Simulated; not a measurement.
# WS3: a series of runs, part 2 of 2

Runs on WS3, each read by itself: gap and moments.

DFT PBE+D3(BJ), scalar-relativistic, plane waves, PAW.

### 3 S at a grid point over the surface, its height relaxed

input.yaml

```yaml
crystal:
  lattice:
    - [3.1686763787, 0.0, 0.0]
    - [-1.5843381894, 2.7441542403, 0.0]
    - [0.0, 0.0, 18.6857336998]
  atoms:
    - { symbol: W, position: [0.0, 0.0, 0.2993121351] }
    - { symbol: S, position: [0.3333333333, 0.6666666667, 0.3845572144] }
    - { symbol: S, position: [0.6666666667, 0.3333333333, 0.2140670559] }
    - { symbol: S, position: [0.8333333333, 1.0, 0.4698185063], spin: 2.0 }
basis:
  ecutwfc: 420
kpoints:
  mp_grid: { grid: [9, 9, 1] }
hamiltonian:
  xc: pbe
  pseudopotentials: { kind: paw, paw: { folder: soft_1 } }
  dispersion: d3bj
scf:
  occupations: { method: gaussian, width: 0.1 }
output:
  forces: true
  eigenvalues: true
  populations: true
magnetization:
  spin_polarized: true
relax:
  adjacent_minimum: "off"
  f_tol: 0.025
  max_steps: 16
  constraints: [{ sites: [0, 1, 2] }, { sites: [3], fix: xy }]
efield:
  axis: 3
  dipole_correction: true
  ramp_width: 0.04
```

Command:

```console
dft run input.yaml --threads 1 --pin off --max-ram 3072MiB --backend cpu --events-out ev --progress --plain --runs-dir out
```

What it wrote:

```text
Warning: RAYON_NUM_THREADS=1 ignored (pool sized by the plan → 1); use --threads N
Engine: dft, aarch64-unknown-linux-gnu
Pseudopotentials: kind: paw
Pseudopotential: W, paw, valence charge 14, recommended cutoff 420 eV (normal), <dir>
Pseudopotential: S, paw, valence charge 6, recommended cutoff 420 eV (normal), <dir>
Functional definition: PBE
  parameter kappa = 0.804
  parameter beta = 0.06672455060314922
  exchange = pbe_x(kappa = kappa, mu = beta*pi^2/3)
  correlation = pbe_c(beta = beta)
Crystal: 4 atoms, lattice volume = 162.479 Å³
Basis set: ecut = 420 eV, 3171 PW (Γ), exchange–correlation on 48×48×250 points (8 copies of the dense FFT grid, shifted against one another)
Bands: 21, of which v1, the nominal top of the filled ones, is band 16 counted from 1 (15 counted from 0)
Symmetry: 1 space group operations
k-points: 41 of 81 (time reversal used)
Non-local potential: W, projectors of the file, l = 0: 3, l = 1: 2, l = 2: 2, l = 3: 1
Non-local potential: S, projectors of the file, l = 0: 2, l = 1: 2, l = 2: 1
PAW form: soft (Blöchl's): semilocal exchange-correlation on the pseudo side does not see the compensation charge
PAW one-centre angular grid: W, 590 points (default); XC on 64 Gauss nodes
PAW one-centre angular grid: S, 110 points (default); XC on 64 Gauss nodes
Initial density: superposition of atomic densities (neutral atoms: chi_scale 0, normalization atom)
Starting moments: Σ|m| = 2 μB on 1 of 4 sites
Initial wavefunctions: pseudopotential atomic-orbital guess
Functional: x = pbe(κ = 0.804, μ = 0.2195149727645171), c = pbe(β = 0.06672455060314922)
SCF iter   1: F=—  HF=-13092.301980 eV  |F-HF|=—  |Δ(HF+E_count)|=         —  Δρ=1.81e-2 (↑1.81e-2 ↓1.45e-2)  dr2=2.90e0  dr2_m=1.60e-1  M=1.000 μB ∫|m|=1.084 μB  β_m=0.60  ethr=3.10e-3  p=0.000 e·Å  D=5.78e-7 V/Å  ΔV_dip=-0.00 eV  dr2_dipole=5.93e-1  V_vac-E_F(+/−)=5.70/5.70 eV  ⟨swp⟩=11.2  Hψ=13418  notcnv=0
Mixer restart at iter 1: flushing history
efield: sawtooth ramp at fractional position 0.8219 (placed from the atoms, in the widest stretch of the axis that holds none; the zero of the levels goes with the place), width 0.0400; the density the first Hamiltonian is built on has a dipole p = 0.000 e·Å; the dipole correction subtracts the counter field D = 5.78e-7 V/Å, which shifts the + side's vacuum level by -0.00 eV against the − side's; the planar-averaged density in the ramp window peaks in size at 4.6e-7 e/Å³
preconditioner: auto → LDOS  [metal: Δε(μ)=0.013 eV  Ē_g=8.991 eV  σ=0.100 eV  W_gap=0.08  n_scr=12 (ndim 8)  ℏωp=14.3 eV  f_vac=0.554  D(μ)=3.50/eV (n_scr^D=10)]
spin=Collinear: LDOS preconditioning applied to the charge; magnetization (m = ρ↑ − ρ↓) channel mixes plain (no charge-response kernel on spin).
SCF iter   2: F=—  HF=-13092.308514 eV  |F-HF|=—  |Δ(HF+E_count)|=   6.53e-3  Δρ=1.20e-2 (↑1.20e-2 ↓1.00e-2)  dr2=1.14e0  dr2_m=7.11e-2  M=0.692 μB ∫|m|=0.839 μB  β_m=0.55  ethr=3.10e-3  p=-0.012 e·Å  D=-1.34e-2 V/Å  ΔV_dip=0.25 eV  dr2_dipole=2.53e-1  V_vac-E_F(+/−)=5.61/5.36 eV  ⟨swp⟩=2.0  Hψ=2721  notcnv=0  defer=41
density mixer auto → msr1: a metal under ldos (density of states about μ 1.11 of a free-electron gas's, 12 screened modes)
SCF iter   3: F=—  HF=-13092.571026 eV  |F-HF|=—  |Δ(HF+E_count)|=   2.63e-1  Δρ=2.97e-3 (↑2.97e-3 ↓2.59e-3)  dr2=3.51e-2  dr2_m=6.14e-3  M=0.279 μB ∫|m|=0.402 μB  β_m=0.70  ethr=3.10e-3  p=-0.024 e·Å  D=-2.64e-2 V/Å  ΔV_dip=0.49 eV  dr2_dipole=6.65e-3  V_vac-E_F(+/−)=5.47/4.98 eV  ⟨swp⟩=2.5  Hψ=2827  notcnv=0  defer=41
SCF iter   4: F=—  HF=-13092.679185 eV  |F-HF|=—  |Δ(HF+E_count)|=         —  Δρ=3.45e-3 (↑2.95e-3 ↓3.45e-3)  dr2=1.37e-2  dr2_m=1.43e-2  M=0.045 μB ∫|m|=0.102 μB  β_m=0.70  ethr=1.10e-4  p=-0.017 e·Å  D=-1.90e-2 V/Å  ΔV_dip=0.36 eV  dr2_dipole=3.94e-3  V_vac-E_F(+/−)=5.53/5.17 eV  ⟨swp⟩=3.3  Hψ=4160  notcnv=0  defer=28
SCF iter   5: F=—  HF=-13092.667417 eV  |F-HF|=—  |Δ(HF+E_count)|=   1.18e-2  Δρ=1.32e-3 (↑1.14e-3 ↓1.32e-3)  dr2=5.18e-3  dr2_m=2.08e-3  M=0.028 μB ∫|m|=0.056 μB  β_m=0.75  ethr=4.30e-5  p=-0.027 e·Å  D=-3.05e-2 V/Å  ΔV_dip=0.57 eV  dr2_dipole=5.32e-5  V_vac-E_F(+/−)=5.52/4.95 eV  ⟨swp⟩=2.6  Hψ=3160  notcnv=0  defer=28
SCF iter   6: F=—  HF=-13092.667018 eV  |F-HF|=—  |Δ(HF+E_count)|=   3.99e-4  Δρ=5.84e-4 (↑4.72e-4 ↓5.84e-4)  dr2=3.24e-3  dr2_m=2.37e-4  M=0.020 μB ∫|m|=0.030 μB  β_m=0.70  ethr=1.62e-5  p=-0.021 e·Å  D=-2.36e-2 V/Å  ΔV_dip=0.44 eV  dr2_dipole=7.45e-4  V_vac-E_F(+/−)=5.54/5.10 eV  ⟨swp⟩=2.7  Hψ=3272  notcnv=0  defer=27
SCF iter   7: F=—  HF=-13092.666721 eV  |F-HF|=—  |Δ(HF+E_count)|=   2.97e-4  Δρ=2.17e-4 (↑1.83e-4 ↓2.17e-4)  dr2=6.46e-5  dr2_m=5.63e-5  M=0.010 μB ∫|m|=0.015 μB  β_m=0.83  ethr=1.01e-5  p=-0.024 e·Å  D=-2.65e-2 V/Å  ΔV_dip=0.50 eV  dr2_dipole=2.47e-5  V_vac-E_F(+/−)=5.54/5.04 eV  ⟨swp⟩=2.2  Hψ=2354  notcnv=0  defer=26
SCF iter   8: F=—  HF=-13092.666801 eV  |F-HF|=—  |Δ(HF+E_count)|=   7.94e-5  Δρ=7.64e-5 (↑7.64e-5 ↓4.57e-5)  dr2=3.39e-5  dr2_m=4.61e-6  M=0.002 μB ∫|m|=0.003 μB  β_m=0.78  ethr=2.02e-7  p=-0.024 e·Å  D=-2.70e-2 V/Å  ΔV_dip=0.51 eV  dr2_dipole=1.11e-5  V_vac-E_F(+/−)=5.54/5.04 eV  ⟨swp⟩=3.1  Hψ=3748  notcnv=0  defer=26
SCF iter   9: F=—  HF=-13092.666803 eV  |F-HF|=—  |Δ(HF+E_count)|=   2.74e-6  Δρ=3.42e-5 (↑3.42e-5 ↓2.19e-5)  dr2=9.40e-6  dr2_m=9.30e-7  M=0.001 μB ∫|m|=0.002 μB  β_m=0.85  ethr=1.06e-7  p=-0.024 e·Å  D=-2.70e-2 V/Å  ΔV_dip=0.50 eV  dr2_dipole=3.47e-6  V_vac-E_F(+/−)=5.54/5.04 eV  ⟨swp⟩=1.3  Hψ=1747  notcnv=0  defer=26
SCF iter  10: F=—  HF=-13092.666805 eV  |F-HF|=—  |Δ(HF+E_count)|=   1.44e-6  Δρ=1.24e-5 (↑1.24e-5 ↓7.60e-6)  dr2=2.06e-6  dr2_m=8.66e-8  M=0.000 μB ∫|m|=0.000 μB  β_m=0.93  ethr=2.94e-8  p=-0.024 e·Å  D=-2.69e-2 V/Å  ΔV_dip=0.50 eV  dr2_dipole=7.21e-7  V_vac-E_F(+/−)=5.54/5.04 eV  ⟨swp⟩=2.3  Hψ=2609  notcnv=0  defer=26
SCF iter  11: F=—  HF=-13092.666805 eV  |F-HF|=—  |Δ(HF+E_count)|=   1.27e-7  Δρ=4.34e-6 (↑3.31e-6 ↓4.34e-6)  dr2=1.98e-7  dr2_m=6.88e-9  M=-0.000 μB ∫|m|=0.000 μB  β_m=0.85  ethr=6.45e-9  p=-0.024 e·Å  D=-2.68e-2 V/Å  ΔV_dip=0.50 eV  dr2_dipole=6.24e-8  V_vac-E_F(+/−)=5.54/5.04 eV  ⟨swp⟩=2.4  Hψ=2615  notcnv=0  defer=26
SCF iter  12: F=-13092.666805 eV  HF=-13092.666805 eV  |F-HF|=2.52e-7  |Δ(HF+E_count)|=   2.79e-9  Δρ=2.57e-6 (↑2.57e-6 ↓1.93e-6)  dr2=2.08e-7  dr2_m=1.49e-9  M=0.000 μB ∫|m|=0.000 μB  ethr=6.19e-10  p=-0.024 e·Å  D=-2.68e-2 V/Å  ΔV_dip=0.50 eV  dr2_dipole=5.62e-8  V_vac-E_F(+/−)=5.54/5.04 eV  ⟨swp⟩=6.6  Hψ=6901  notcnv=0
WARN: the starting moments were not kept: the SCF closed with an absolute magnetisation of 8.2e-5 μB, where they sum to 2 μB in size (1 site). That is at most 0.1 of that sum. Measured as dr2_m measures the in/out step, that magnetisation stands 1.0e-9 eV from none, at or under the dr2_threshold of 1.6e-5 eV: it is no larger than a step whose dr2_m would equal this threshold. The system may hold no moment; this SCF shows only that its start led to no more than that. To try another start: raise the starting moments (crystal.atoms[].spin, magnetization.per_species, magnetization.initial_magnetization, or on a non-collinear deck that types none of these the spinor_matrix: blocks that start its atoms; where the total moment is fixed, keep their sum and leave initial_magnetization as it is; typed ones take the place of any that the run laid by itself, positive ones on a crystal's lanthanoids without a Hubbard term where scf.initial_density.shell_occupations: [] is typed) or, if the notice of its spin-set hold's release reads "site moments contracting" or "site moments show no strong build", lengthen the hold (scf.mixing.spin_hold: { on: { confirm: 4 } }). Each may lead to a state that holds a moment. A second SCF, from the converged charge density, with the starting moments and any scf.initial_density.shell_occupations laid on it anew, would have followed, and was not run: the deck does not ask for one (magnetization.retry_lost_moments is false, the default). To let it run, set magnetization.retry_lost_moments: true and run the deck again, where that key's refused combinations let it; where memory then withholds it, that run's warning says so.
SCF 1 converged in 12 iterations: F = -13092.666805 eV  dr2 = 2.08e-7
relax step   1: F+E_penalty+E_count = -13092.66680474 eV  Δ(F+E_penalty+E_count) = +0.000e0 eV  max|allowed force component| = 1.689e0 eV/Å  Δτ_max = 0.0000 Å  (12 SCF iters, dr2 threshold 1.56e-5 eV, accepted)
[... 21 lines left out ...]
relax step   2: F+E_penalty+E_count = -13092.81192995 eV  Δ(F+E_penalty+E_count) = -1.451e-1 eV  max|allowed force component| = 1.007e0 eV/Å  Δτ_max = 0.1096 Å  (8 SCF iters, dr2 threshold 1.00e-4 eV, accepted)
[... 21 lines left out ...]
relax step   3: F+E_penalty+E_count = -13092.92907871 eV  Δ(F+E_penalty+E_count) = -1.171e-1 eV  max|allowed force component| = 4.200e-1 eV/Å  Δτ_max = 0.1732 Å  (9 SCF iters, dr2 threshold 6.34e-5 eV, accepted)
[... 20 lines left out ...]
relax step   4: F+E_penalty+E_count = -13092.99864287 eV  Δ(F+E_penalty+E_count) = -6.956e-2 eV  max|allowed force component| = 3.095e-1 eV/Å  Δτ_max = 0.2000 Å  (9 SCF iters, dr2 threshold 3.07e-5 eV, accepted)
[... 21 lines left out ...]
relax step   5: F+E_penalty+E_count = -13093.04899839 eV  Δ(F+E_penalty+E_count) = -5.036e-2 eV  max|allowed force component| = 2.067e-1 eV/Å  Δτ_max = 0.1950 Å  (10 SCF iters, dr2 threshold 1.67e-5 eV, accepted)
[... 32 lines left out ...]
relax step   6: F+E_penalty+E_count = -13093.07155692 eV  Δ(F+E_penalty+E_count) = -2.256e-2 eV  max|allowed force component| = 3.314e-2 eV/Å  Δτ_max = 0.1950 Å  (15 SCF iters, dr2 threshold 1.91e-5 eV, accepted)
[... 38 lines left out ...]
relax step   7: F+E_penalty+E_count = -13093.07238172 eV  Δ(F+E_penalty+E_count) = -8.248e-4 eV  max|allowed force component| = 4.710e-3 eV/Å  Δτ_max = 0.0445 Å  (21 SCF iters, accepted)
SCF converged after 21 iterations
Magnetization: -0.0001 μB (16.0000 up, 16.0000 down)
Absolute magnetization: 0.0001 μB (∫|ρ↑−ρ↓|, with the PAW one-centre terms)
Spin contamination: 0.0000 ħ² per cell (⟨S²⟩ above its minimum at these occupations)
Per-site moments (μB) at R_I (Å): [(2.663349118029989e-6, 1.0006047337881137), (-6.376992484626477e-7, 1.0006047342942581), (6.623664824185529e-7, 1.0006047337881137), (-6.778595826283998e-5, 1.1851709457525106)]
Free energy (F): -13093.072382 eV
Harris-Foulkes:  -13093.072382 eV  (|F-HF|=1.01e-9)
Internal energy: -13093.057985 eV  (E = F + TS)
E sigma→0 (E₀):  -13093.065184 eV
Entropy (-TS):   -0.014396 eV (-3.599 meV/atom)
Fermi energy:    1.272951 eV
Dipole field:    D = -0.093816 V/Å  (p = -0.084238 e·Å, saw-weighted, corrected)
Work function:   Φ+ = 6.7447 eV   Φ− = 4.9917 eV
Levels:          The Fermi level and band energies are counted from a zero that moves with the ramp; work functions are not
--- Per-component energies (eV) ---
  E_band       = -480.286586
  E_kinetic    = 732.426540
  E_local      = -15293.961267  (includes V_loc(G=0)·N_el)
  E_nonlocal   = 79.009296
  E_hartree    = 7333.863538
  E_xc         = -530.577860
  E_vxc        = -474.505530  (∫ρ·V_xc dr)
  E_paw        = -10403.051522  (= ΣΔE_a)
  E_vpaw       = -190.906949  (= ΣTr[D̂ρ^β])
  E_aug_tail   = 0.000155  (compensation charges beyond the density's cutoff)
  E_efield     = 0.003951  (sawtooth field / dipole correction)
  E_vefield    = -0.073764  (∫n·V_field dr)
  E_ewald      = 4990.521394
  E_disp       = -1.292211  (pairwise vdW)
  E_smearing   = -0.014396  (= −TS)
  E_closure    = -0.000000  (closes the sum)
  Σ components = -13093.072382   (vs F -13093.072382, Δ=0.00e0)
--- Forces (eV/Å), atoms counted from 1 ---
  atom   1  W     -0.06753636    -0.10883063    -0.11297728
  atom   2  S      0.15222695     0.01194752     0.01609399
  atom   3  S      0.02426303     0.03169697     0.09217386
  atom   4  S     -0.10895353     0.06518475     0.00471019
  max |Σ_I F_I| component: 1.39e-6 eV/Å
--- Band table (eV; the first three rows and the last of 82) ---
  k-point 0 ↑: bands = ["-73.4580", "-37.6385", "-37.5887", "-37.5787", "-14.1752", "-12.7764", "-11.0913", "-5.8013", "-2.6445", "-2.6426", "-2.3514", "-0.2582", "0.6808", "0.6876", "0.9533", "0.9789", "1.4024", "2.9033", "2.9547", "4.8459", "4.8766"]
  k-point 1 ↑: bands = ["-73.4559", "-37.6332", "-37.6265", "-37.5898", "-13.9610", "-12.7015", "-10.9575", "-5.5399", "-3.4275", "-2.5312", "-1.7880", "-0.7549", "-0.1626", "-0.0680", "0.8806", "1.7410", "1.8933", "2.2654", "2.7776", "4.4102", "4.8025"]
  k-point 2 ↑: bands = ["-73.4506", "-37.7319", "-37.6196", "-37.6068", "-13.3748", "-12.4996", "-10.5814", "-4.8965", "-4.1196", "-2.8313", "-2.4110", "-1.4265", "-0.6756", "-0.1955", "0.2609", "0.9263", "2.2535", "2.3193", "2.5270", "4.4582", "4.8698"]
  k-point 40 ↓: bands = ["-73.4416", "-37.8773", "-37.6845", "-37.5784", "-12.3278", "-11.8735", "-9.7742", "-5.4517", "-4.4800", "-3.4919", "-3.1074", "-2.2083", "-1.8999", "-1.1422", "0.2574", "0.9631", "1.3542", "2.5202", "3.6633", "4.4825", "5.9718"]
--- Relaxed structure (7 steps of the walk, 7 accepted, 0 SCFs on fresh bases) ---
  F+E_penalty+E_count = -13093.07238172 eV   max|allowed force component| = 4.710e-3 eV/Å
  atoms:
    - { symbol: W, position: [0.0, 0.0, 0.2993121351] }
    - { symbol: S, position: [0.33333333330000003, 0.6666666667, 0.38455721439999996] }
    - { symbol: S, position: [0.6666666666999999, 0.3333333333, 0.21406705589999997] }
    - { symbol: S, position: [0.8333333333, 1.0, 0.5189111730701961] }
--- Löwdin populations: 4 sites ---
  site symbol       q [e]    m [muB]
     0      W     13.5582     0.0000
     1      S      5.9924    -0.0000
     2      S      6.1078     0.0000
     3      S      6.0763    -0.0001
  spilling = 0.008290 (of n_electrons = 32.000000)
```

Caution: the run may have ended on a state that is not the lowest.

Run time: 5.8 min. Hardware: 1 thread of Arm Neoverse V2, shared host; peak memory 0.6 GiB.

### 4 The runs at a glance

This closing draws on all 2 parts.

| step | level | gap on the mesh (eV) | largest spin moment (μB) | time |
| --- | --- | --- | --- | --- |
| 2 | PBE+D3(BJ), scalar-relativistic | metal | 0.13 | 1.7 min |
| 3 | PBE+D3(BJ), scalar-relativistic | metal | 0.00 | 5.8 min |

A relaxation can end in another state than it starts from.

Each row holds for the state that its run reached, which need not be the ground state, so the rows aren't joined into a trend here.
